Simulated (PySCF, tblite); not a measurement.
**C5H9NSeSi: geometry, infrared bands and NMR shifts**

Wanted: the infrared bands and NMR shifts of C5H9NSeSi (`[SeH][SiH2]Cn1cccc1`), by calculation.

Computed with tblite 0.8.0 and PySCF 2.14.0, with density-fitted response routines of our own, on a single molecule in the gas phase. Atoms count from 0, in the outputs and in this text.

### 1 The molecule as given

17 atoms, charge 0, multiplicity 1; geometry from: force field or distance geometry start.

Bonds of the start (Å): Se0–Si1 2.27, Si1–C2 1.87, C2–N3 1.45, N3–C4 1.38, C4–C5 1.40, C5–C6 1.38, C6–C7 1.37, C7–N3 1.35, Se0–H8 1.54, Si1–H9 1.47, Si1–H10 1.46, C2–H11 1.10, C2–H12 1.13, C4–H13 1.07, C5–H14 1.09, C6–H15 1.08, C7–H16 1.10.

### 2 Optimising the geometry with GFN2-xTB

What the job is given:

```
{"job": {"kind": "relax", "xc": "GFN2-xTB", "basis": "xTB"}, "charge": 0, "multiplicity": 1}
Se    -1.760300     1.364000     1.514700
Si    -2.331200    -0.040700    -0.179300
C     -0.841800    -1.047700    -0.699500
N      0.411900    -0.498400    -0.226000
C      1.045100    -0.805400     0.960300
C      2.211000    -0.037500     0.960800
C      2.285900     0.718000    -0.193200
C      1.158500     0.407100    -0.898000
H     -1.745800     2.786700     0.925900
H     -3.340800    -0.952100     0.375800
H     -2.918800     0.637400    -1.329800
H     -0.788200    -1.189600    -1.791100
H     -1.015500    -2.062800    -0.244000
H      0.728900    -1.488100     1.719500
H      2.962100    -0.012200     1.748300
H      3.055800     1.414100    -0.482400
H      0.876300     0.818800    -1.872900
```

Run with:

```bash
OMP_NUM_THREADS=1 python probes_run.py task.json out
```

The driver reads the jobs from task.json and runs them one after another.

What it wrote:

```text
step      E/eV     max force
  0    -629.16923    2.002
  1    -629.30843    0.961
  2    -629.36421    0.610
  3    -629.40360    0.489
  4    -629.41846    0.460
  5    -629.43951    0.337
  6    -629.45079    0.367
  7    -629.46026    0.240
  8    -629.46631    0.236
  9    -629.47231    0.217
 10    -629.47757    0.194
 11    -629.48162    0.154
 12    -629.48485    0.134
 13    -629.48834    0.155
 14    -629.49189    0.205
 15    -629.49458    0.152
 16    -629.49629    0.107
 17    -629.49760    0.102
 18    -629.49862    0.081
 19    -629.49923    0.060
 20    -629.49952    0.039
 21    -629.49973    0.035
 22    -629.49995    0.040
 23    -629.50017    0.036
 24    -629.50034    0.040
 25    -629.50048    0.032
 26    -629.50062    0.037
 27    -629.50075    0.034
 28    -629.50085    0.023
 29    -629.50095    0.025
 30    -629.50108    0.036
 31    -629.50123    0.043
 32    -629.50138    0.035
 33    -629.50151    0.036
 34    -629.50166    0.037
 35    -629.50189    0.067
 36    -629.50225    0.083
 37    -629.50267    0.064
 38    -629.50302    0.039
 39    -629.50329    0.040
 40    -629.50356    0.070
 41    -629.50388    0.080
 42    -629.50427    0.059
 43    -629.50465    0.049
 44    -629.50494    0.034
 45    -629.50514    0.047
 46    -629.50529    0.037
 47    -629.50543    0.029
 48    -629.50558    0.034
 49    -629.50577    0.038
 50    -629.50599    0.046
 51    -629.50620    0.037
 52    -629.50637    0.028
 53    -629.50650    0.028
 54    -629.50664    0.036
 55    -629.50680    0.039
 56    -629.50695    0.035
 57    -629.50707    0.025
 58    -629.50718    0.033
 59    -629.50728    0.032
 60    -629.50742    0.036
 61    -629.50759    0.045
 62    -629.50782    0.039
 63    -629.50812    0.054
 64    -629.50846    0.057
 65    -629.50883    0.046
 66    -629.50923    0.057
 67    -629.50977    0.078
 68    -629.51073    0.100
 69    -629.51250    0.124
 70    -629.51506    0.135
 71    -629.51457    0.243
 72    -629.51989    0.121
 73    -629.52168    0.074
 74    -629.52307    0.097
 75    -629.52394    0.102
 76    -629.52519    0.089
 77    -629.52708    0.118
 78    -629.52901    0.146
 79    -629.52851    0.202
 80    -629.53098    0.068
 81    -629.53147    0.045
 82    -629.53224    0.045
 83    -629.53259    0.057
 84    -629.53341    0.062
 85    -629.53402    0.047
 86    -629.53441    0.041
 87    -629.53475    0.055
 88    -629.53512    0.049
 89    -629.53558    0.071
 90    -629.53604    0.056
 91    -629.53650    0.044
 92    -629.53693    0.060
 93    -629.53753    0.062
 94    -629.53819    0.094
 95    -629.53901    0.091
 96    -629.53986    0.072
 97    -629.54041    0.093
 98    -629.54104    0.085
 99    -629.54153    0.064
100    -629.54205    0.056
101    -629.54263    0.073
102    -629.54389    0.120
103    -629.54567    0.144
104    -629.54826    0.144
105    -629.54789    0.343
106    -629.55327    0.135
107    -629.55510    0.099
108    -629.55742    0.217
109    -629.55950    0.121
110    -629.56276    0.167
111    -629.56781    0.221
112    -629.57264    0.219
113    -629.57567    0.109
114    -629.57933    0.120
115    -629.58471    0.280
116    -629.58869    0.158
117    -629.59311    0.187
118    -629.59670    0.090
119    -629.59890    0.159
120    -629.60037    0.128
121    -629.60169    0.104
122    -629.60362    0.074
123    -629.60455    0.054
124    -629.60538    0.059
125    -629.60610    0.056
126    -629.60702    0.059
127    -629.60808    0.069
128    -629.60904    0.076
129    -629.60981    0.072
130    -629.61035    0.075
131    -629.61069    0.067
132    -629.61095    0.067
133    -629.61116    0.048
134    -629.61140    0.053
135    -629.61175    0.043
136    -629.61226    0.049
137    -629.61273    0.044
138    -629.61307    0.054
139    -629.61338    0.047
140    -629.61381    0.065
141    -629.61455    0.059
142    -629.61551    0.088
143    -629.61667    0.074
144    -629.61758    0.069
145    -629.61847    0.070
146    -629.61906    0.067
147    -629.62025    0.059
148    -629.62092    0.069
149    -629.62163    0.071
150    -629.62234    0.060
151    -629.62305    0.060
152    -629.62355    0.048
153    -629.62382    0.032
154    -629.62398    0.030
155    -629.62409    0.022
156    -629.62415    0.020
157    -629.62419    0.021
158    -629.62422    0.021
159    -629.62425    0.020
160    -629.62429    0.019
161    -629.62434    0.018
162    -629.62440    0.023
163    -629.62451    0.028
164    -629.62470    0.036
165    -629.62509    0.043
166    -629.62574    0.048
167    -629.62653    0.054
168    -629.62722    0.057
169    -629.62768    0.047
170    -629.62797    0.036
171    -629.62810    0.028
172    -629.62817    0.025
173    -629.62825    0.018
174    -629.62832    0.018
175    -629.62837    0.015
176    -629.62841    0.011
177    -629.62843    0.010
```

Step by step: (not every step is listed)

```csv
step,energy from step 0 (eV),largest force (eV/Å)
0,0.0000,2.0022
1,-0.1392,0.9614
2,-0.1950,0.6102
3,-0.2344,0.4891
4,-0.2492,0.4600
5,-0.2703,0.3369
6,-0.2816,0.3671
7,-0.2910,0.2401
8,-0.2971,0.2362
24,-0.3311,0.0400
40,-0.3343,0.0703
56,-0.3377,0.0352
72,-0.3507,0.1206
88,-0.3659,0.0494
104,-0.3790,0.1438
120,-0.4311,0.1284
136,-0.4430,0.0489
152,-0.4543,0.0478
168,-0.4580,0.0573
172,-0.4589,0.0249
173,-0.4590,0.0184
174,-0.4591,0.0181
175,-0.4591,0.0147
176,-0.4592,0.0106
177,-0.4592,0.0102
```

Close pairs (by a distance rule), those that changed most:

```csv
bond,before (Å),after (Å),change (Å)
Se0–H8,1.540,1.441,-0.098
Si1–C2,1.872,1.926,+0.054
C2–H12,1.126,1.091,-0.035
C4–C5,1.396,1.372,-0.025
C5–C6,1.381,1.406,+0.024
C7–H16,1.095,1.073,-0.023
N3–C4,1.379,1.361,-0.018
C5–H14,1.089,1.072,-0.017
```

The final coordinates are the input of the step that follows.

### 3 Harmonic vibrations with GFN2-xTB

What the job is given:

```
{"job": {"kind": "ir", "xc": "GFN2-xTB", "basis": "xTB"}, "charge": 0, "multiplicity": 1}
Se    -2.098995     1.137434     1.696947
Si    -2.327958     0.156270    -0.340844
C     -0.888485    -1.107072    -0.543693
N      0.371572    -0.494106    -0.238428
C      0.992367    -0.528895     0.972530
C      2.103877     0.272711     0.916491
C      2.141981     0.832022    -0.372729
C      1.057168     0.346133    -1.053948
H     -0.679732     0.904303     1.793062
H     -3.611327    -0.534944    -0.356173
H     -2.221385     1.167672    -1.390478
H     -0.868105    -1.484158    -1.567271
H     -1.031930    -1.963214     0.117903
H      0.633892    -1.162556     1.761758
H      2.806605     0.437224     1.708967
H      2.879899     1.509451    -0.753990
H      0.733559     0.523753    -2.061090
```

What it wrote:

```text
mode    cm-1     km/mol
  1      34.6      1.27
  2      74.3      1.76
  3      83.7      0.39
  4     138.4      1.60
  5     217.5     15.36
  6     289.0     11.04
  7     336.4      0.29
  8     371.4     30.00
  9     442.7     39.00
 10     534.3      6.73
 11     572.7      5.15
 12     582.4      0.31
 13     603.0     78.55
 14     654.5     29.39
 15     700.6    143.17
 16     735.9     98.34
 17     748.4    181.78
 18     761.1     50.04
 19     776.8     29.43
 20     785.5    206.19
 21     815.7      1.35
 22     838.2      0.09
 23     841.6      0.06
 24     972.5     18.47
 25    1079.1     11.10
 26    1094.5      2.37
 27    1103.2      0.82
 28    1128.4      8.76
 29    1218.4      7.34
 30    1246.8     13.65
 31    1328.8     10.66
 32    1409.4      2.18
 33    1427.7      2.11
 34    1449.3      5.59
 35    1483.5     71.49
 36    1541.3      0.96
 37    2004.2     64.37
 38    2274.7    227.42
 39    2308.4    249.16
 40    2972.6     24.09
 41    2979.0     16.77
 42    3143.0     15.38
 43    3154.8     12.14
 44    3166.5     37.40
 45    3177.3     30.63
```

Which atoms move in the most intense modes:

```csv
cm⁻¹,km/mol,atoms
603,78.5,"H8 41 %, H10 39 %"
701,143.2,"C2 27 %, H9 21 %, H8 10 %"
736,98.3,"C2 38 %, Si1 20 %, H12 10 %"
748,181.8,"H9 36 %, H10 35 %, H16 15 %"
786,206.2,"C2 27 %, H11 25 %, H12 24 %"
1484,71.5,"N3 31 %, C4 22 %, C7 21 %"
2275,227.4,H10 97 %
2308,249.2,H9 97 %
```

### 4 NMR shieldings: PBE0/pcSseg-1

Settings changed since step 3:

```diff
@@ -1,2 +1,2 @@
-{"job": {"kind": "ir", "xc": "GFN2-xTB", "basis": "xTB"}, "charge": 0, "multiplicity": 1}
+{"job": {"kind": "nmr", "xc": "PBE0", "basis": "pcSseg-1"}, "charge": 0, "multiplicity": 1}
 Se    -2.098995     1.137434     1.696947
```

Method: GIAO PBE0/pcSseg-1 NMR shielding, non-relativistic, gas phase.

What it wrote:

```text
coarse grid: 67016 points
cycle   1  E = -2940.6922170623  dE =  3.228e-01  |g| = 7.722e-01  |ddm| = 3.969e+00
cycle   2  E = -2940.6508717939  dE =  4.135e-02  |g| = 6.952e-01  |ddm| = 1.105e+00
cycle   3  E = -2940.7334936035  dE = -8.262e-02  |g| = 2.999e-01  |ddm| = 8.707e-01
cycle   4  E = -2940.7543299344  dE = -2.084e-02  |g| = 6.533e-02  |ddm| = 2.949e-01
cycle   5  E = -2940.7552050064  dE = -8.751e-04  |g| = 1.481e-02  |ddm| = 7.300e-02
cycle   6  E = -2940.7552581505  dE = -5.314e-05  |g| = 3.323e-03  |ddm| = 1.845e-02
cycle   7  E = -2940.7552603034  dE = -2.153e-06  |g| = 1.194e-03  |ddm| = 3.331e-03
final grid: 140384 points
cycle   8  E = -2940.7553104213  dE =  1.606e-07  |g| = 1.542e-03  |ddm| = 3.445e-03
cycle   9  E = -2940.7553098374  dE =  5.839e-07  |g| = 2.154e-03  |ddm| = 3.161e-03
cycle  10  E = -2940.7553109748  dE = -1.137e-06  |g| = 2.915e-04  |ddm| = 2.014e-03
cycle  11  E = -2940.7553109937  dE = -1.889e-08  |g| = 3.949e-05  |ddm| = 2.517e-04
cycle  12  E = -2940.7553109940  dE = -3.065e-10  |g| = 6.654e-06  |ddm| = 3.826e-05
converged SCF energy = -2940.7553109940

GIAO shielding tensors (ppm)
atom      isotropic    diamagn.    paramagn.     s11        s22        s33       span
  0 Se    2332.908    3002.350    -669.442   2153.264   2171.764   2673.696    520.433
  1 Si     376.826     878.953    -502.128    335.408    379.977    415.091     79.683
  2 C      147.681     248.954    -101.273    126.476    135.276    181.291     54.814
  3 N       92.265     331.271    -239.007    -11.272    103.839    184.228    195.500
  4 C       61.743     254.637    -192.895    -14.681     71.227    128.682    143.363
  5 C       72.098     255.982    -183.884     -6.591     58.923    163.963    170.555
  6 C       69.854     255.683    -185.829    -10.288     56.987    162.862    173.150
  7 C       64.190     253.020    -188.830     -8.833     68.458    132.946    141.779
  8 H       30.969      32.198      -1.229     16.687     25.882     50.340     33.653
  9 H       26.841      27.773      -0.932     22.502     24.367     33.655     11.153
 10 H       26.638      28.724      -2.086     22.449     24.337     33.129     10.680
 11 H       27.717      29.758      -2.041     22.746     26.541     33.864     11.119
 12 H       28.189      30.371      -2.182     23.945     26.457     34.165     10.220
 13 H       25.203      33.093      -7.891     22.989     24.392     28.227      5.237
 14 H       25.295      31.744      -6.449     22.711     25.441     27.734      5.024
 15 H       25.182      31.597      -6.414     22.610     25.288     27.649      5.039
 16 H       25.057      32.481      -7.424     21.627     25.292     28.252      6.625
```

Run time: 45 s. Hardware: 1 thread of Intel Xeon Platinum 8375C at 2.90GHz, shared host; peak memory 1 GiB.

Shifts follow as δ = σ(reference) − σ, with reference shieldings (ppm) from runs at the same level and on the same kind of geometry: 1H TMS 31.72, 13C TMS 186.9, 29Si TMS 349.2, 15N NH3 267.7, 77Se Me2Se 1758. The references are single molecules in the gas phase, so shifts against H2O, NH3, PH3, H3PO4 or CFCl3 are not on the usual liquid scales and can be off by tens of ppm. Atoms listed in one row are averaged.

```csv
atoms,environment,σ (ppm),δ (ppm)
"C4, C7",aromatic CH next to a ring nitrogen,63.0,124.0
"C5, C6",aromatic CH,71.0,115.9
C2,sp3 CH2 bonded to N and Si,147.7,39.2
"H13, H16",hydrogen on an aromatic CH next to a ring nitrogen,25.13,6.59
"H14, H15",hydrogen on an aromatic CH,25.24,6.48
"H9, H10","hydrogen on a silicon bonded to C, Se",26.74,4.98
"H11, H12",hydrogen on an sp3 CH2 bonded to N and Si,27.95,3.76
H8,hydrogen on a selenium bonded to Si,30.97,0.75
Se0,"selenium bonded to Si, H",2333,-575
Si1,"silicon bonded to C, Se, 2 H",376.8,-27.7
N3,pyrrole-type ring nitrogen,92.3,175.5
```

The run also stored atomic charges by several schemes (e):

```csv
atoms,Mulliken,IAO,Hirshfeld,ESP fit
Se0,-0.45,-0.24,-0.11,-0.31
Si1,0.66,0.63,0.30,0.40
C2,-0.27,-0.43,-0.10,-0.78
N3,-0.56,-0.05,0.00,0.30
"C4, C7",0.11,-0.14,-0.04,-0.26
"C5, C6",-0.15,-0.22,-0.10,-0.24
```

Mayer bond orders: Se0–Si1 1.00, Si1–C2 0.89, C2–N3 0.91, N3–C4 1.13, C4–C5 1.49, C5–C6 1.37, C6–C7 1.50, C7–N3 1.15.

Ring of atoms N3, C4, C5, C6, C7: NICS(0) -13.6, NICS(1) -10.9, NICS(1)zz -30.5 ppm (means of both faces).

### 5 What came out

| quantity | value |
| --- | --- |
| strongest single infrared mode (GFN2-xTB) | 2308 cm⁻¹, 249 km/mol |
| zero-point energy (GFN2-xTB) | 76.6 kcal/mol |
| 13C shifts against TMS (PBE0/pcSseg-1, means over atoms taken as alike) | 124.0, 115.9, 39.2 ppm |
| 1H shifts against TMS (PBE0/pcSseg-1, means over atoms taken as alike) | 6.59, 6.48, 4.98, 3.76, 0.75 ppm |
| 77Se shifts against Me2Se (PBE0/pcSseg-1) | -575 ppm |
| 29Si shifts against TMS (PBE0/pcSseg-1) | -27.7 ppm |
| 15N shifts against NH3 (PBE0/pcSseg-1) | 175.5 ppm |

Relaxing lowered the energy by 0.459 eV in 177 steps; the close pair that moved most is Se0–H8, from 1.540 to 1.441 Å. No mode is imaginary among the 45: a minimum at this level. The strongest single mode, at 2308 cm⁻¹, moves mainly H9. GFN2-xTB is a fitted tight-binding method: band positions and strengths are rough. Its intensities can rank the bands wrongly. At PBE0/pcSseg-1: Shielding is most anisotropic at Se0 (span 520 ppm, paramagnetic term -669 ppm). NICS(1)zz of -30 ppm above the planar ring from N3 marks a diatropic (aromatic) ring current. Spin-orbit coupling is left out, which matters for shieldings and couplings at and beside the heavy atoms.
